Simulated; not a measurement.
# Li2TaO2: from a guess to a relaxed structure, part 2 of 3

Where does this trial cell of Li2TaO2 go when cell and atoms are let free?

DFT PBE, scalar-relativistic, plane waves, PAW.

**4. A loose first relaxation**

Contents of input.yaml:

```yaml
crystal:
  lattice:
    - [-1.70657278, 1.70657278, 4.55520325]
    - [1.70657278, -1.70657278, 4.55520325]
    - [1.70657278, 1.70657278, -4.55520325]
  atoms:
    - { symbol: Li, position: [0.375, 0.375, 0.0] }
    - { symbol: Li, position: [0.625, 0.625, 0.0] }
    - { symbol: Ta, position: [0.0, 0.0, 0.0] }
    - { symbol: O, position: [0.75, 0.25, 0.5] }
    - { symbol: O, position: [0.25, 0.75, 0.5] }
basis:
  ecutwfc: 420
kpoints:
  mp_grid: { grid: [8, 8, 8] }
hamiltonian:
  xc: pbe
scf:
  occupations: { method: gaussian, width: 0.1 }
  lower_state_search: "off"
output:
  forces: true
  stress: true
  eigenvalues: true
relax:
  adjacent_minimum: "off"
  f_tol: 0.04
  max_steps: 70
  cell: { stress_tol: 0.4 }
```

Run with:

```bash
> dft run input.yaml --threads 1 --pin off --max-ram 2560MiB --backend cpu --events-out ev --progress --plain --runs-dir out
```

Standard output:

```text
Warning: RAYON_NUM_THREADS=1 ignored (pool sized by the plan → 1); use --threads N
basis.fft_grid_basis auto: the FFT boxes are laid along the combinations [[1, 0, 1], [0, 1, 1], [0, 0, 1]] of the cell's own vectors, 3.413, 3.413 and 5.155 Å long. The dense box has 24×24×36 points. Along the cell's own vectors, as sized, it would have 36×36×36, 2.25 times as many. Of the 16 symmetry operations that the crystal satisfies within crystal.symmetry.tolerance (time reversal apart; of a slab, those that keep its plane) the dense box along the cell's own vectors carries 16, and the one as laid loses 12 of those. basis.fft_grid_basis: typed keeps the cell's own vectors: state it where this run's energies or levels are differenced outside the engine with another run's, or held beside a run that keeps those vectors.
Engine: dft, aarch64-unknown-linux-gnu
Pseudopotentials: kind: paw
Pseudopotential: Li, paw, valence charge 3, recommended cutoff 420 eV (normal), Li.paw
Pseudopotential: Ta, paw, valence charge 13, recommended cutoff 420 eV (normal), Ta.paw
Pseudopotential: O, paw, valence charge 6, recommended cutoff 420 eV (normal), O.paw
Functional definition: PBE
  parameter kappa = 0.804
  parameter beta = 0.06672455060314922
  exchange = pbe_x(kappa = kappa, mu = beta*pi^2/3)
  correlation = pbe_c(beta = beta)
Crystal: 5 atoms, lattice volume = 53.066 Å³
Basis set: ecut = 420 eV, 1047 PW (Γ), FFT grids on a1+a3, a2+a3, a3, exchange–correlation on 48×48×72 points (8 copies of the dense FFT grid, shifted against one another)
Bands: 21, of which v1, the nominal top of the filled ones, is band 16 counted from 1 (15 counted from 0)
Symmetry: 16 space group operations
Space group: I4/mmm (ITA 139), of the structure as read, at distance tolerance 3.8e-5 Å
k-points: 59 of 512
Non-local potential: Li, projectors of the file, l = 0: 3, l = 1: 2, l = 2: 1
Non-local potential: Ta, projectors of the file, l = 0: 3, l = 1: 2, l = 2: 2, l = 3: 1
Non-local potential: O, projectors of the file, l = 0: 2, l = 1: 2, l = 2: 1
PAW form: soft (Blöchl's): semilocal exchange-correlation on the pseudo side does not see the compensation charge
PAW one-centre angular grid: Li, 110 points (default); XC on 64 Gauss nodes
PAW one-centre angular grid: Ta, 590 points (default); XC on 64 Gauss nodes
PAW one-centre angular grid: O, 110 points (default); XC on 64 Gauss nodes
Initial density: superposition of atomic densities (neutral atoms: chi_scale 0, normalization atom), corrected by the library's trained network
Initial wavefunctions: pseudopotential atomic-orbital guess
Functional: x = pbe(κ = 0.804, μ = 0.2195149727645171), c = pbe(β = 0.06672455060314922)
SCF iter   1: F=—  HF=-11472.064561 eV  |F-HF|=—  |Δ(HF+E_count)|=         —  Δρ=2.28e-2  dr2=5.67e-1  ethr=1.77e-3  ⟨swp⟩=5.5  Hψ=5892  notcnv=0
preconditioner: auto → Kerker (q_TF=auto, 2.494 Å⁻¹)  [metal: Δε(μ)=0.046 eV  Ē_g=7.969 eV  σ=0.100 eV  W_gap=0.25  n_scr=10 (ndim 8)  ℏωp=22.2 eV  f_vac=0.000  D(μ)=2.09/eV (n_scr^D=14)]
SCF iter   2: F=—  HF=-11472.031496 eV  |F-HF|=—  |Δ(HF+E_count)|=   3.31e-2  Δρ=1.05e-2  dr2=1.49e-1  ethr=1.77e-3  ⟨swp⟩=1.0  Hψ=1711  notcnv=0
SCF iter   3: F=—  HF=-11472.019016 eV  |F-HF|=—  |Δ(HF+E_count)|=   1.25e-2  Δρ=2.25e-3  dr2=2.40e-3  ethr=4.81e-4  ⟨swp⟩=1.0  Hψ=1186  notcnv=0
SCF iter   4: F=—  HF=-11472.018567 eV  |F-HF|=—  |Δ(HF+E_count)|=   4.49e-4  Δρ=5.31e-4  dr2=3.58e-4  ethr=7.75e-6  ⟨swp⟩=2.1  Hψ=1607  notcnv=0
SCF iter   5: F=—  HF=-11472.018524 eV  |F-HF|=—  |Δ(HF+E_count)|=   4.20e-5  Δρ=2.87e-4  dr2=7.40e-5  ethr=1.15e-6  ⟨swp⟩=2.1  Hψ=1754  notcnv=0
SCF iter   6: F=—  HF=-11472.018683 eV  |F-HF|=—  |Δ(HF+E_count)|=   1.58e-4  Δρ=5.54e-5  dr2=2.53e-6  ethr=2.39e-7  ⟨swp⟩=1.0  Hψ=1187  notcnv=0
SCF iter   7: F=-11472.018683 eV  HF=-11472.018683 eV  |F-HF|=3.31e-10  |Δ(HF+E_count)|=   2.68e-8  Δρ=5.32e-6  dr2=1.69e-8  ethr=3.23e-10  ⟨swp⟩=7.0  Hψ=4961  notcnv=0
SCF 1 converged in 7 iterations: F = -11472.018683 eV  dr2 = 1.69e-8
relax step   1: F+E_penalty+E_count = -11472.01868254 eV  Δ(F+E_penalty+E_count) = +0.000e0 eV  max|allowed force component| = 2.978e0 eV/Å  Δτ_max = 0.0000 Å  P = -8.223 GPa  Ω = 53.066 Å³  (7 SCF iters, dr2 threshold 1.00e-7 eV, accepted)
Crystal: 5 atoms, lattice volume = 52.268 Å³
Basis set: ecut = 420 eV, 1039 PW (Γ), FFT grids on a1+a3, a2+a3, a3, exchange–correlation on 48×48×72 points (8 copies of the dense FFT grid, shifted against one another)
Initial density: handed on by an earlier stage of this run
Initial wavefunctions: those handed on with the density
SCF iter   1: F=—  HF=-11473.742736 eV  |F-HF|=—  |Δ(HF+E_count)|=         —  Δρ=5.23e-2  dr2=2.60e0  ethr=3.10e-3  ⟨swp⟩=5.3  Hψ=5043  notcnv=0
preconditioner: auto → Kerker (q_TF=auto, 2.501 Å⁻¹)  [metal: Δε(μ)=0.010 eV  Ē_g=8.540 eV  σ=0.100 eV  W_gap=0.06  n_scr=10 (ndim 8)  ℏωp=22.4 eV  f_vac=0.000  D(μ)=1.94/eV (n_scr^D=14)]
SCF iter   2: F=—  HF=-11473.462850 eV  |F-HF|=—  |Δ(HF+E_count)|=   2.80e-1  Δρ=2.28e-2  dr2=7.19e-1  ethr=3.10e-3  ⟨swp⟩=2.0  Hψ=1902  notcnv=0  defer=30
SCF iter   3: F=—  HF=-11473.397522 eV  |F-HF|=—  |Δ(HF+E_count)|=   6.53e-2  Δρ=1.80e-2  dr2=1.85e-1  ethr=2.32e-3  ⟨swp⟩=2.0  Hψ=1398  notcnv=0  defer=44
SCF iter   4: F=—  HF=-11473.382616 eV  |F-HF|=—  |Δ(HF+E_count)|=   1.49e-2  Δρ=3.25e-3  dr2=1.79e-2  ethr=5.98e-4  ⟨swp⟩=1.6  Hψ=1761  notcnv=0  defer=53
SCF iter   5: F=—  HF=-11473.380534 eV  |F-HF|=—  |Δ(HF+E_count)|=   2.08e-3  Δρ=2.40e-3  dr2=8.98e-3  ethr=5.77e-5  ⟨swp⟩=1.0  Hψ=1186  notcnv=0  defer=53
SCF iter   6: F=—  HF=-11473.379313 eV  |F-HF|=—  |Δ(HF+E_count)|=   1.22e-3  Δρ=4.02e-4  dr2=2.81e-4  ethr=2.90e-5  ⟨swp⟩=1.0  Hψ=1186  notcnv=0  defer=53
SCF iter   7: F=—  HF=-11473.379416 eV  |F-HF|=—  |Δ(HF+E_count)|=   1.03e-4  Δρ=4.08e-5  dr2=8.89e-7  ethr=9.07e-7  ⟨swp⟩=1.1  Hψ=1202  notcnv=0  defer=53
SCF iter   8: F=-11473.379417 eV  HF=-11473.379417 eV  |F-HF|=1.39e-8  |Δ(HF+E_count)|=   8.00e-7  Δρ=7.47e-6  dr2=3.05e-8  ethr=1.61e-9  ⟨swp⟩=9.0  Hψ=5609  notcnv=0
SCF 2 converged in 8 iterations: F = -11473.379417 eV  dr2 = 3.05e-8
relax step   2: F+E_penalty+E_count = -11473.37941693 eV  Δ(F+E_penalty+E_count) = -1.361e0 eV  max|allowed force component| = 2.462e0 eV/Å  Δτ_max = 0.0900 Å  P = -10.539 GPa  Ω = 52.268 Å³  energy of the carried Pulay correction = +2.345e-3 eV  (8 SCF iters, dr2 threshold 5.00e-7 eV, accepted)
Crystal: 5 atoms, lattice volume = 50.247 Å³
Basis set: ecut = 420 eV, 989 PW (Γ), FFT grids on a1+a3, a2+a3, a3, exchange–correlation on 48×48×72 points (8 copies of the dense FFT grid, shifted against one another)
iter 1 solved again at ethr=1.97e-3 eV; its pass at ethr=3.10e-3 eV (dr2=6.10e-1 eV) is discarded
SCF iter   1: F=—  HF=-11474.639340 eV  |F-HF|=—  |Δ(HF+E_count)|=         —  Δρ=2.77e-2  dr2=6.12e-1  ethr=1.97e-3  ⟨swp⟩=1.0  Hψ=6948  notcnv=0
preconditioner: auto → Kerker (q_TF=auto, 2.517 Å⁻¹)  [metal: Δε(μ)=0.016 eV  Ē_g=8.804 eV  σ=0.100 eV  W_gap=0.09  n_scr=10 (ndim 8)  ℏωp=22.8 eV  f_vac=0.000  D(μ)=1.91/eV (n_scr^D=14)]
SCF iter   2: F=—  HF=-11474.566380 eV  |F-HF|=—  |Δ(HF+E_count)|=   7.30e-2  Δρ=1.36e-2  dr2=2.07e-1  ethr=1.97e-3  ⟨swp⟩=2.0  Hψ=1352  notcnv=0
SCF iter   3: F=—  HF=-11474.525709 eV  |F-HF|=—  |Δ(HF+E_count)|=   4.07e-2  Δρ=2.87e-3  dr2=9.94e-3  ethr=6.69e-4  ⟨swp⟩=1.9  Hψ=1777  notcnv=0  defer=38
SCF iter   4: F=—  HF=-11474.522368 eV  |F-HF|=—  |Δ(HF+E_count)|=   3.34e-3  Δρ=8.30e-4  dr2=5.82e-4  ethr=3.21e-5  ⟨swp⟩=2.7  Hψ=2147  notcnv=0  defer=38
SCF iter   5: F=—  HF=-11474.522269 eV  |F-HF|=—  |Δ(HF+E_count)|=   9.90e-5  Δρ=3.12e-4  dr2=5.99e-5  ethr=1.88e-6  ⟨swp⟩=2.7  Hψ=1791  notcnv=0  defer=38
SCF iter   6: F=—  HF=-11474.522424 eV  |F-HF|=—  |Δ(HF+E_count)|=   1.55e-4  Δρ=5.97e-5  dr2=2.03e-6  ethr=1.93e-7  ⟨swp⟩=2.1  Hψ=2030  notcnv=0  defer=38
SCF iter   7: F=—  HF=-11474.522424 eV  |F-HF|=—  |Δ(HF+E_count)|=   1.54e-7  Δρ=3.51e-5  dr2=1.08e-6  ethr=1.61e-9  ⟨swp⟩=9.1  Hψ=5931  notcnv=0
SCF iter   8: F=-11474.522424 eV  HF=-11474.522424 eV  |F-HF|=6.60e-9  |Δ(HF+E_count)|=   1.21e-7  Δρ=4.86e-6  dr2=1.15e-8  ethr=1.61e-9  ⟨swp⟩=3.1  Hψ=3960  notcnv=0
SCF 3 converged in 8 iterations: F = -11474.522424 eV  dr2 = 1.15e-8
relax step   3: F+E_penalty+E_count = -11474.52242412 eV  Δ(F+E_penalty+E_count) = -1.143e0 eV  max|allowed force component| = 1.997e0 eV/Å  Δτ_max = 0.0776 Å  P = -9.756 GPa  Ω = 50.247 Å³  energy of the carried Pulay correction = +8.450e-3 eV  (8 SCF iters, dr2 threshold 5.00e-7 eV, accepted)
[... from here on, the SCF cycles and remarks between the steps are left out ...]
relax step   4: F+E_penalty+E_count = -11475.34909432 eV  Δ(F+E_penalty+E_count) = -8.267e-1 eV  max|allowed force component| = 1.456e0 eV/Å  Δτ_max = 0.0345 Å  P = -12.118 GPa  Ω = 49.820 Å³  energy of the carried Pulay correction = +9.770e-3 eV  (6 SCF iters, dr2 threshold 5.00e-7 eV, accepted)
relax step   5: F+E_penalty+E_count = -11475.88360681 eV  Δ(F+E_penalty+E_count) = -5.345e-1 eV  max|allowed force component| = 7.265e-1 eV/Å  Δτ_max = 0.0552 Å  P = -5.735 GPa  Ω = 46.475 Å³  energy of the carried Pulay correction = +2.051e-2 eV  (6 SCF iters, dr2 threshold 5.00e-7 eV, accepted)
relax step   6: F+E_penalty+E_count = -11476.00661815 eV  Δ(F+E_penalty+E_count) = -1.230e-1 eV  max|allowed force component| = 1.053e-1 eV/Å  Δτ_max = 0.0484 Å  P = +2.708 GPa  Ω = 43.583 Å³  energy of the carried Pulay correction = +3.039e-2 eV  (6 SCF iters, dr2 threshold 5.00e-7 eV, accepted)
relax step   7: F+E_penalty+E_count = -11476.01345402 eV  Δ(F+E_penalty+E_count) = -6.836e-3 eV  max|allowed force component| = 7.284e-2 eV/Å  Δτ_max = 0.0079 Å  P = -0.108 GPa  Ω = 44.406 Å³  energy of the carried Pulay correction = +2.752e-2 eV  (6 SCF iters, dr2 threshold 5.00e-7 eV, accepted)
relax step   8: F+E_penalty+E_count = -11476.01388730 eV  Δ(F+E_penalty+E_count) = -4.333e-4 eV  max|allowed force component| = 2.389e-2 eV/Å  Δτ_max = 0.0049 Å  P = -0.000 GPa  Ω = 44.387 Å³  energy of the carried Pulay correction = +2.758e-2 eV  (6 SCF iters, dr2 threshold 3.32e-7 eV, accepted)
relax step   9: F+E_penalty+E_count = -11476.01964543 eV  Δ(F+E_penalty+E_count) = -5.758e-3 eV  max|allowed force component| = 2.415e-2 eV/Å  Δτ_max = 0.0000 Å  P = +0.150 GPa  Ω = 44.387 Å³  stress off target by 4.16e-1 GPa  SCF on the basis re-selected at this cell (its energy is not comparable with the rows above)  (6 SCF iters)
relax step  10: F+E_penalty+E_count = -11476.01964047 eV  Δ(F+E_penalty+E_count) = +4.958e-6 eV  max|allowed force component| = 8.786e-4 eV/Å  Δτ_max = 0.0011 Å  P = -0.027 GPa  Ω = 44.429 Å³  energy of the carried Pulay correction = -2.055e-4 eV  (6 SCF iters, dr2 threshold 4.34e-7 eV, accepted)
iter 1 solved again at ethr=6.26e-9 eV; its pass at ethr=3.10e-3 eV (dr2=1.94e-6 eV) is discarded
SCF iter   1: F=—  HF=-11476.019901 eV  |F-HF|=—  |Δ(HF+E_count)|=         —  Δρ=1.79e-5  dr2=2.70e-8  ethr=6.26e-9  ⟨swp⟩=3.4  Hψ=9550  notcnv=0
preconditioner: auto → Kerker (q_TF=auto, 2.569 Å⁻¹)  [metal: Δε(μ)=0.024 eV  Ē_g=10.307 eV  σ=0.100 eV  W_gap=0.13  n_scr=14 (ndim 8)  ℏωp=24.3 eV  f_vac=0.000  D(μ)=2.83/eV (n_scr^D=30)]
SCF iter   2: F=—  HF=-11476.019799 eV  |F-HF|=—  |Δ(HF+E_count)|=   1.02e-4  Δρ=8.42e-6  dr2=5.15e-9  ethr=8.70e-11  ⟨swp⟩=2.0  Hψ=2099  notcnv=0
iter 3 did not close the SCF: its close was put off for the readings that it lacked (scf_convergence_deferred on its scf_iter line)
SCF iter   3: F=-11476.019799 eV  HF=-11476.019799 eV  |F-HF|=2.81e-9  |Δ(HF+E_count)|=   8.86e-9  Δρ=4.23e-6  dr2=1.40e-9  ethr=1.66e-11  ⟨swp⟩=1.4  Hψ=1367  notcnv=0
iter 4 did not close the SCF: its close was put off for the readings that it lacked (scf_convergence_deferred on its scf_iter line)
SCF iter   4: F=-11476.019799 eV  HF=-11476.019799 eV  |F-HF|=9.09e-12  |Δ(HF+E_count)|=   3.06e-9  Δρ=2.45e-7  dr2=3.09e-11  ethr=4.51e-12  ⟨swp⟩=2.0  Hψ=1751  notcnv=0
iter 5 did not close the SCF: its close was put off for the readings that it lacked (scf_convergence_deferred on its scf_iter line)
SCF iter   5: F=-11476.019799 eV  HF=-11476.019799 eV  |F-HF|=0.00e0  |Δ(HF+E_count)|=  1.82e-12  Δρ=7.02e-8  dr2=3.50e-12  ethr=1.00e-12  ⟨swp⟩=1.0  Hψ=1239  notcnv=0
iter 6 did not close the SCF: its close was put off for the readings that it lacked (scf_convergence_deferred on its scf_iter line)
SCF iter   6: F=-11476.019799 eV  HF=-11476.019799 eV  |F-HF|=1.82e-12  |Δ(HF+E_count)|=  3.64e-12  Δρ=1.69e-8  dr2=1.76e-13  ethr=1.00e-12  ⟨swp⟩=1.0  Hψ=1239  notcnv=0
SCF iter   7: F=-11476.019799 eV  HF=-11476.019799 eV  |F-HF|=3.64e-12  |Δ(HF+E_count)|=  3.64e-12  Δρ=5.29e-9  dr2=1.25e-14  ethr=1.00e-12  ⟨swp⟩=1.0  Hψ=2714  notcnv=0
SCF 11 converged in 7 iterations: F = -11476.019799 eV  dr2 = 1.25e-14
relax step  11: F+E_penalty+E_count = -11476.01979914 eV  Δ(F+E_penalty+E_count) = -1.587e-4 eV  max|allowed force component| = 8.569e-4 eV/Å  Δτ_max = 0.0000 Å  P = -0.020 GPa  Ω = 44.429 Å³  stress off target by 4.26e-2 GPa  SCF on the basis re-selected at this cell (its energy is not comparable with the rows above)  (7 SCF iters)
basis re-selected at this cell: Δ(F+E_penalty+E_count) = -1.587e-4 eV, ΔP = +0.008 GPa vs the last step (what re-selecting the basis moved, of the pressure what is left beyond the Pulay correction that the steps carried, after the strain that the cell walked since its last selection, with what the two solves' SCF thresholds leave and, on support functions, any second-order correction that the steps lacked; it is no measure of the basis error at this ecutwfc). This SCF's stress stands 4.26e-2 GPa from its target on what of the cell is left free (relax.cell.stress_tol is 4.00e-1 GPa) and its largest allowed force component is 8.57e-4 eV/Å (relax.f_tol is 4.00e-2 eV/Å): within both
SCF converged after 7 iterations
Free energy (F): -11476.019799 eV
Harris-Foulkes:  -11476.019799 eV  (|F-HF|=3.64e-12)
Internal energy: -11476.005662 eV  (E = F + TS)
E sigma→0 (E₀):  -11476.012730 eV
Entropy (-TS):   -0.014137 eV (-2.827 meV/atom)
Fermi energy:    13.280175 eV
--- Per-component energies (eV) ---
  E_band       = -268.217114
  E_kinetic    = 764.918705
  E_local      = -1328.175861  (includes V_loc(G=0)·N_el)
  E_nonlocal   = 44.069067
  E_hartree    = 440.703503
  E_xc         = -389.076649
  E_vxc        = -422.301328  (∫ρ·V_xc dr)
  E_paw        = -8753.726038  (= ΣΔE_a)
  E_vpaw       = -208.139496  (= ΣTr[D̂ρ^β])
  E_aug_tail   = 0.004794  (compensation charges beyond the density's cutoff)
  E_ewald      = -2254.723184
  E_smearing   = -0.014137  (= −TS)
  E_closure    = 0.000000  (closes the sum)
  Σ components = -11476.019799   (vs F -11476.019799, Δ=0.00e0)
--- Forces (eV/Å), atoms counted from 1 ---
  atom   1  Li     0.00000000     0.00000000    -0.00085692
  atom   2  Li    -0.00000000     0.00000000     0.00085692
  atom   3  Ta     0.00000000    -0.00000000    -0.00000000
  atom   4  O      0.00000000     0.00000000     0.00000000
  atom   5  O     -0.00000000     0.00000000    -0.00000000
  max |Σ_I F_I| component: 3.68e-29 eV/Å
--- Stress (GPa, compression-positive) ---
       -0.042577      -0.000000      -0.000000
       -0.000000      -0.042577       0.000000
       -0.000000      -0.000000       0.025777
  P = ⅓ Tr σ = -0.0198 GPa (-0.198 kbar)
--- Band table (eV; the first three rows and the last of 59) ---
  k-point 0: bands = ["-56.0711", "-32.1437", "-32.0095", "-22.6818", "-22.4000", "-22.4000", "-7.0009", "-4.9183", "5.9497", "5.9497", "7.2203", "8.0572", "9.5400", "10.3251", "10.3251", "14.1046", "14.5639", "15.6603", "16.3383", "16.3383", "19.6845"]
  k-point 1: bands = ["-56.0703", "-32.1390", "-32.0129", "-22.6804", "-22.4136", "-22.4119", "-6.8748", "-5.1313", "6.0485", "6.5527", "7.2481", "7.9780", "9.2983", "9.9931", "10.4253", "13.6646", "15.1161", "15.6238", "16.1951", "16.2882", "19.3388"]
  k-point 2: bands = ["-56.0686", "-32.1271", "-32.0212", "-22.6766", "-22.4478", "-22.4405", "-6.5460", "-5.5909", "6.2884", "7.3458", "7.5174", "7.7687", "8.1021", "10.6157", "11.0853", "12.7685", "15.6392", "15.7464", "15.8779", "16.2874", "19.3670"]
  k-point 58: bands = ["-56.0705", "-32.0884", "-32.0718", "-22.7109", "-22.4065", "-22.4065", "-6.5582", "-5.0861", "4.8953", "6.6437", "6.6437", "9.4313", "9.9208", "9.9208", "12.1679", "12.5942", "14.3565", "14.5049", "14.5049", "15.9222", "21.6515"]
--- Relaxed structure (9 steps of the walk, 9 accepted, 2 SCFs on fresh bases) ---
  F+E_penalty+E_count = -11476.01979914 eV   max|allowed force component| = 8.569e-4 eV/Å   (the final SCF, on the basis selected at the relaxed cell)
  cell:  # Å, volume = 44.4293 Å³
    - [-1.7815365102505585, 1.7815365102505585, 3.4996121524084134]
    - [1.7815365102505585, -1.7815365102505585, 3.4996121524084134]
    - [1.7815365102505585, 1.7815365102505585, -3.4996121524084134]
  atoms:
    - { symbol: Li, position: [0.34165675865535644, 0.34165675865535644, 1.0110561250053797e-33] }
    - { symbol: Li, position: [0.6583432413446436, 0.6583432413446436, 1.0548728222436678e-33] }
    - { symbol: Ta, position: [-4.569868910179076e-19, -4.569868910179073e-19, 5.661503733527686e-34] }
    - { symbol: O, position: [0.75, 0.2500000000000001, 0.5] }
    - { symbol: O, position: [0.2500000000000001, 0.75, 0.5] }
```

Wall time 37 s (1 thread of Arm Neoverse V2, shared host); peak memory 0.36 GiB.

The steps of the relaxation:

| step | energy from step 1 (eV/cell) | largest force component (eV/Å) | pressure (GPa) | volume (Å³) |
| --- | --- | --- | --- | --- |
| 1 | 0.0000 | 2.9776 | -8.22 | 53.07 |
| 2 | -1.3607 | 2.4622 | -10.54 | 52.27 |
| 3 | -2.5037 | 1.9970 | -9.76 | 50.25 |
| 4 | -3.3304 | 1.4561 | -12.12 | 49.82 |
| 5 | -3.8649 | 0.7265 | -5.73 | 46.47 |
| 6 | -3.9879 | 0.1053 | 2.71 | 43.58 |
| 7 | -3.9948 | 0.0728 | -0.11 | 44.41 |
| 8 | -3.9952 | 0.0239 | 0.00 | 44.39 |
| 9 | -4.0010 | 0.0241 | 0.15 | 44.39 |
| 10 | -4.0010 | 0.0009 | -0.03 | 44.43 |
| 11 | -4.0011 | 0.0009 | -0.02 | 44.43 |

Step 1 is the start. Steps 9, 11 each repeat the geometry before them on a plane-wave basis chosen anew, so the energy can jump there without any move.

Lengths and angles in the start's conventional setting:

|  | before | after | change |
| --- | --- | --- | --- |
| a (Å) | 3.413 | 3.563 | +4.4 % |
| b (Å) | 3.413 | 3.563 | +4.4 % |
| c (Å) | 9.110 | 6.999 | -23.2 % |
| volume (Å³/atom) | 10.61 | 8.89 | -16.3 % |
| shortest distance (Å) | 2.052 | 1.894 | -7.7 % |
| space group (0.01 Å) | I4/mmm | I4/mmm | same |

Forces and stress were held to the start's 16 operations: a distortion of lower symmetry was not tested.

**5. Spin check on a coarse mesh**

Contents of input.yaml:

```yaml
crystal:
  lattice:
    - [-1.7815365103, 1.7815365103, 3.4996121524]
    - [1.7815365103, -1.7815365103, 3.4996121524]
    - [1.7815365103, 1.7815365103, -3.4996121524]
  atoms:
    - { symbol: Li, position: [0.3416567587, 0.3416567587, 0.0] }
    - { symbol: Li, position: [0.6583432413, 0.6583432413, 0.0] }
    - { symbol: Ta, position: [0.0, 0.0, 0.0], spin: 1.0 }
    - { symbol: O, position: [0.75, 0.25, 0.5] }
    - { symbol: O, position: [0.25, 0.75, 0.5] }
basis:
  ecutwfc: 420
kpoints:
  mp_grid: { grid: [6, 6, 6] }
hamiltonian:
  xc: pbe
scf:
  occupations: { method: gaussian, width: 0.1 }
  lower_state_search: "off"
output:
  forces: true
  stress: true
  eigenvalues: true
  populations: true
magnetization:
  spin_polarized: true
```

Run with:

```bash
> dft run input.yaml --threads 1 --pin off --max-ram 2560MiB --backend cpu --events-out ev --progress --plain --runs-dir out
```

Standard output, cut to the lines that bear on the results:

```text
[...]
SCF converged after 15 iterations
Magnetization: 0.1504 μB (15.5752 up, 15.4248 down)
Absolute magnetization: 0.1573 μB (∫|ρ↑−ρ↓|, with the PAW one-centre terms)
Spin contamination: 0.0003 ħ² per cell (⟨S²⟩ above its minimum at these occupations)
[...]
        0.000000      -0.534141      -0.000000
        0.000000       0.000000       0.994194
  P = ⅓ Tr σ = -0.0247 GPa (-0.247 kbar)
--- Band table (eV; the first three rows and the last of 60) ---
[... band rows left out ...]
[...]
--- Löwdin populations: 5 sites ---
  site symbol       q [e]    m [muB]
     0     Li      2.3416     0.0003
     1     Li      2.3416     0.0003
     2     Ta     12.3266     0.1507
     3      O      6.8658    -0.0012
     4      O      6.8658    -0.0012
  spilling = 0.008341 (of n_electrons = 31.000000)
```

Wall time 5.8 s (1 thread of Arm Neoverse V2, shared host); peak memory 0.34 GiB.

By site:

```tsv
atom	moment in the atom's sphere (μB)	Löwdin electrons
Li1	0.00	2.34
Li2	0.00	2.34
Ta3	0.08	12.33
O4	0.00	6.87
O5	0.00	6.87
```

The Löwdin counts miss 0.26 of the 31 electrons, which the atomic orbitals do not span, so they are no charges.

The same cell is solved with trial moments on Ta. The largest site moment that stays is 0.08 μB and the cell's total 0.15 μB. The workflow keeps spin only above 0.25 μB on a site, so the next run goes without spin.

(Continued in part 3 of 3.)
